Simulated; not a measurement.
# Se2S3: the cost of one run

Method: DFT PBE, scalar-relativistic, plane waves, PAW.

## Step 1: Starting point

The structure is trigonal, space group P321 (No. 150). The conventional cell has a = 4.318 Å, b = 4.318 Å, c = 6.724 Å, α = 90.00°, β = 90.00°, γ = 120.00°. Se (site symmetry 3) is surrounded by 3 S at 2.35 Å. Around S (site symmetry 2) lie 2 S at 1.87 Å.

Coordinates:

```cif
data_structure
_symmetry_space_group_name_H-M 'P321'
_symmetry_Int_Tables_number 150
_cell_length_a 4.3179
_cell_length_b 4.3179
_cell_length_c 6.7241
_cell_angle_alpha 90.000
_cell_angle_beta 90.000
_cell_angle_gamma 120.000
_cell_volume 108.57
loop_
_atom_site_label
_atom_site_type_symbol
_atom_site_symmetry_multiplicity
_atom_site_Wyckoff_symbol
_atom_site_fract_x
_atom_site_fract_y
_atom_site_fract_z
_atom_site_occupancy
Se1 Se 2 d 0.33333 0.66667 0.25000 1
S1 S 3 e 0.25000 0.25000 0.00000 1
```

(A quick probe on a coarse mesh, which set the mesh and smearing, is not shown.)

## Step 3: Rough relaxation on the coarse mesh

File input.yaml:

```yaml
crystal:
  lattice:
    - [4.3179159128, 0.0, 0.0]
    - [-2.1589579564, 3.7394248718, 0.0]
    - [0.0, 0.0, 6.7240826747]
  atoms:
    - { symbol: Se, position: [0.3333333333, 0.6666666667, 0.25] }
    - { symbol: Se, position: [0.6666666667, 0.3333333333, 0.75] }
    - { symbol: S, position: [0.25, 0.25, 0.0] }
    - { symbol: S, position: [0.75, 0.0, 0.0] }
    - { symbol: S, position: [0.0, 0.75, 0.0] }
basis:
  ecutwfc: 420
kpoints:
  mp_grid: { grid: [6, 6, 4] }
hamiltonian:
  xc: pbe
scf:
  occupations: { method: gaussian, width: 0.1 }
  lower_state_search: "off"
output:
  forces: true
  stress: true
  eigenvalues: true
relax:
  adjacent_minimum: "off"
  f_tol: 0.04
  max_steps: 70
  cell: { stress_tol: 0.4 }
```

**Question.** How long does this run take on 1 thread of an Arm CPU, shared host, and how much memory does it need?

About 3.4 min, with a peak of 0.37 GiB.
